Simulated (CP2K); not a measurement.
**B3LYP/6-31G(d) (spherical functions) run of H2 (SMILES [H][H])**

What is the vertical singlet–triplet gap of H2 at B3LYP/6-31G* (spherical functions)? 

The results are computed with CP2K 2026.2.

2 further runs of the same task are left out: 1 that didn't finish, 1 set aside as unsound or not needed.

## Step 1: The structure to begin with

The species is H2 (2 atoms), meant as a singlet with charge 0. SMILES: `[H][H]`. The coordinates come from a PBE0-D4/def2-TZVP relaxation.

Bond lengths: H1–H2 0.746 Å.

## Step 2: The energy at B3LYP/6-31G(d) (spherical functions)

File run.inp:

```
&GLOBAL
    PROJECT run
    RUN_TYPE ENERGY
    PRINT_LEVEL MEDIUM
&END GLOBAL
&FORCE_EVAL
    METHOD QUICKSTEP
    &DFT
        BASIS_SET_FILE_NAME ./6_31gs.basis
        POTENTIAL_FILE_NAME POTENTIAL
        CHARGE 0
        MULTIPLICITY 1
        &QS
            METHOD GAPW
            EPS_DEFAULT 1.0E-10
        &END QS
        &MGRID
            CUTOFF 280
            REL_CUTOFF 50
            NGRIDS 4
        &END MGRID
        &POISSON
            PERIODIC NONE
            POISSON_SOLVER WAVELET
        &END POISSON
        &SCF
            SCF_GUESS ATOMIC
            EPS_SCF 1.0E-07
            MAX_SCF 100
            ADDED_MOS 10
            &DIAGONALIZATION
                ALGORITHM STANDARD
            &END DIAGONALIZATION
            &MIXING
                METHOD DIRECT_P_MIXING
                ALPHA 0.4
            &END MIXING
        &END SCF
        &XC
            &XC_FUNCTIONAL
                &HYB_GGA_XC_B3LYP
                &END HYB_GGA_XC_B3LYP
            &END XC_FUNCTIONAL
            &HF
                FRACTION 0.2
                &SCREENING
                    EPS_SCHWARZ 1.0E-10
                    SCREEN_ON_INITIAL_P F
                &END SCREENING
                &INTERACTION_POTENTIAL
                    POTENTIAL_TYPE COULOMB
                &END INTERACTION_POTENTIAL
                &MEMORY
                    MAX_MEMORY 1050
                &END MEMORY
            &END HF
        &END XC
        &PRINT
            &MOMENTS
                PERIODIC F
                REFERENCE COM
                MAX_MOMENT 1
            &END MOMENTS
            &MO ON
                ENERGIES T
                OCCUPATION_NUMBERS T
                NDIGITS 6
                &EACH
                    QS_SCF 0
                &END EACH
                ADD_LAST NUMERIC
            &END MO
            &LOWDIN ON
            &END LOWDIN
            &HIRSHFELD OFF
            &END HIRSHFELD
            &MO_MOLDEN ON
                NDIGITS 8
            &END MO_MOLDEN
        &END PRINT
    &END DFT
    &SUBSYS
        &CELL
            ABC [angstrom] 10.6 10.6 10.6
            PERIODIC NONE
        &END CELL
        &COORD
            H      0.319300    -0.099200     0.165500
            H     -0.319300     0.099200    -0.165500
        &END COORD
        &TOPOLOGY
            &CENTER_COORDINATES
            &END CENTER_COORDINATES
        &END TOPOLOGY
        &KIND H
            BASIS_SET 6-31Gs
            POTENTIAL ALL
            LEBEDEV_GRID 194
            RADIAL_GRID 100
        &END KIND
    &END SUBSYS
&END FORCE_EVAL
```

Launch:

```bash
$ OMP_NUM_THREADS=1 cp2k.psmp -i run.inp -o run.out
```

Output:

```text
CP2K| version string:                                       CP2K version 2026.2
[...]
 GLOBAL| Method name                                                        CP2K
[...]
 GLOBAL| Run type                                                         ENERGY
[...]
 *** WARNING in qs_environment.F:2210 :: More added MOs requested than     ***
 *** available. The full set of unoccupied MOs will be used. Use           ***
 *** 'ADDED_MOS -1' to always use all available MOs and to get rid of this ***
[...]
 DFT| Spin restricted Kohn-Sham (RKS) calculation                            RKS
 DFT| Multiplicity                                                             1
[...]
 DFT| Charge                                                                   0
[...]
 FUNCTIONAL| HYB_GGA_XC_B3LYP:
[...]
 QS| Method:                                                                GAPW
[...]
 QS| Density cutoff [a.u.]:                                                140.0
[...]
 QS| Relative density cutoff [a.u.]:                                        25.0
[...]
                             - Atoms:                                          2
[...]
                             - Spherical basis functions:                      4
[...]
 Number of electrons:                                                          2
[...]
     1 P_Mix/Diag. 0.40E+00    1.1     0.38899086        -0.9651159864 -9.65E-01
[...]
    10 DIIS/Diag.  0.14E-07    0.9     6.2032E-09        -1.1754137923 -3.97E-08
  *** SCF run converged in    10 steps ***
[...]
  Overlap energy of the core charge distribution:               0.00000043911867
  Self energy of the core charge distribution:                 -2.82094791773878
  Core Hamiltonian energy:                                      0.98224688013238
  Hartree energy:                                               1.05975193413635
  Exchange-correlation energy:                                 -0.56199709458691
  Hartree-Fock Exchange energy:                                -0.13067054336870
[...]
                     Mulliken Population Analysis
 #  Atom  Element  Kind  Atomic population                           Net charge
       1     H        1          1.000000                              0.000000
       2     H        1          1.000000                             -0.000000
 # Total charge                              2.000000                  0.000000
[...]
  Dipole moment [Debye]
    X=  0.4898827E-12 Y= -0.1521712E-12 Z=  0.2539009E-12  Total=      0.0000000
 ENERGY| Total FORCE_EVAL ( QS ) energy [hartree]             -1.175413792328324
[...]
```

It took 9.9 s on 1 thread of Arm Neoverse V1, shared host; peak memory 0.61 GiB.

## Step 3: The triplet, same level

File mol.inp:

```
&FORCE_EVAL
    METHOD QUICKSTEP
    &DFT
        BASIS_SET_FILE_NAME ./6_31gs.basis
        POTENTIAL_FILE_NAME POTENTIAL
        CHARGE 0
        MULTIPLICITY 3
        UKS T
        &QS
            METHOD GAPW
            EPS_DEFAULT 1.0E-10
        &END QS
        &MGRID
            CUTOFF 280
            REL_CUTOFF 50
            NGRIDS 4
        &END MGRID
        &POISSON
            PERIODIC NONE
            POISSON_SOLVER WAVELET
        &END POISSON
        &SCF
            SCF_GUESS ATOMIC
            EPS_SCF 1.0E-06
            MAX_SCF 40
            &OT ON
                MINIMIZER CG
                PRECONDITIONER FULL_ALL
            &END OT
            &OUTER_SCF
                EPS_SCF 1.0E-06
                MAX_SCF 5
            &END OUTER_SCF
        &END SCF
        &XC
            &XC_FUNCTIONAL
                &HYB_GGA_XC_B3LYP
                &END HYB_GGA_XC_B3LYP
            &END XC_FUNCTIONAL
            &HF
                FRACTION 0.2
                &SCREENING
                    EPS_SCHWARZ 1.0E-10
                    SCREEN_ON_INITIAL_P F
                &END SCREENING
                &INTERACTION_POTENTIAL
                    POTENTIAL_TYPE COULOMB
                &END INTERACTION_POTENTIAL
                &MEMORY
                    MAX_MEMORY 1050
                &END MEMORY
            &END HF
        &END XC
        &PRINT
            &MOMENTS
                PERIODIC F
                REFERENCE COM
                MAX_MOMENT 1
            &END MOMENTS
            &MO_CUBES
                NLUMO 1
                NHOMO -1
                WRITE_CUBE F
            &END MO_CUBES
            &LOWDIN ON
            &END LOWDIN
            &HIRSHFELD OFF
            &END HIRSHFELD
        &END PRINT
    &END DFT
    &SUBSYS
        &CELL
            ABC [angstrom] 10.6 10.6 10.6
            PERIODIC NONE
        &END CELL
        &COORD
            H      0.319300    -0.099200     0.165500
            H     -0.319300     0.099200    -0.165500
        &END COORD
        &TOPOLOGY
            &CENTER_COORDINATES
            &END CENTER_COORDINATES
        &END TOPOLOGY
        &KIND H
            BASIS_SET 6-31Gs
            POTENTIAL ALL
            LEBEDEV_GRID 194
            RADIAL_GRID 100
        &END KIND
    &END SUBSYS
&END FORCE_EVAL

&GLOBAL
    PROJECT mol
    RUN_TYPE ENERGY
    PRINT_LEVEL MEDIUM
&END GLOBAL
```

Launch:

```bash
$ OMP_NUM_THREADS=1 cp2k.psmp -i mol.inp > mol.out 2>&1
```

Output:

```text
CP2K| version string:                                       CP2K version 2026.2
[...]
 GLOBAL| Method name                                                        CP2K
[...]
 GLOBAL| Run type                                                         ENERGY
[...]
 DFT| Spin unrestricted (spin-polarized) Kohn-Sham calculation               UKS
 DFT| Multiplicity                                                             3
[...]
 DFT| Charge                                                                   0
[...]
 FUNCTIONAL| HYB_GGA_XC_B3LYP:
[...]
 QS| Method:                                                                GAPW
[...]
 QS| Density cutoff [a.u.]:                                                140.0
[...]
 QS| Relative density cutoff [a.u.]:                                        25.0
[...]
                             - Atoms:                                          2
[...]
                             - Spherical basis functions:                      4
[...]
 Number of electrons:                                                          2
[...]
     1 OT CG       0.15E+00    1.6     0.23479389        -0.6524810767 -6.52E-01
[...]
     5 OT CG       0.50E+00    1.5     0.00000001        -0.7697340491 -2.74E-12
  *** SCF run converged in     5 steps ***
[...]
  Overlap energy of the core charge distribution:               0.00000043911867
  Self energy of the core charge distribution:                 -2.82094791773878
  Core Hamiltonian energy:                                      1.15107989792108
  Hartree energy:                                               1.26963173957469
  Exchange-correlation energy:                                 -0.53808586470797
  Hartree-Fock Exchange energy:                                -0.13426543640758
[...]
                     Mulliken Population Analysis
 #  Atom  Element  Kind  Atomic population (alpha,beta) Net charge  Spin moment
       1     H        1         1.000000     0.000000    -0.000000     1.000000
       2     H        1         1.000000     0.000000     0.000000     1.000000
 # Total charge and spin        2.000000     0.000000    -0.000000     2.000000
[...]
  Dipole moment [Debye]
    X= -0.3102967E-11 Y=  0.9645272E-12 Z= -0.1608486E-11  Total=      0.0000000
[...]
 HOMO - LUMO gap [eV] :   -6.061513
 ENERGY| Total FORCE_EVAL ( QS ) energy [hartree]             -0.769734049077853
[...]
```

Wall time 13 s (1 thread of Arm Neoverse V1, shared host); peak memory 0.76 GiB.

## Step 4: Outcome

Level: B3LYP/6-31G* (spherical functions).

```
                                        quantity        value
                           singlet: total energy  -1.17541 Eh
                          singlet: dipole moment       0.00 D
                            singlet: HOMO energy    -11.79 eV
                            singlet: LUMO energy      2.70 eV
                          singlet: HOMO–LUMO gap     14.49 eV
                           triplet: total energy  -0.76973 Eh
                          triplet: dipole moment       0.00 D
     triplet: HOMO energy (highest over α and β)     -1.99 eV
                                   triplet: ⟨S²⟩        2.000
vertical energy of the triplet above the singlet    11.039 eV
```

In words: At this shape the triplet lies 11.04 eV (255 kcal/mol) above the singlet.
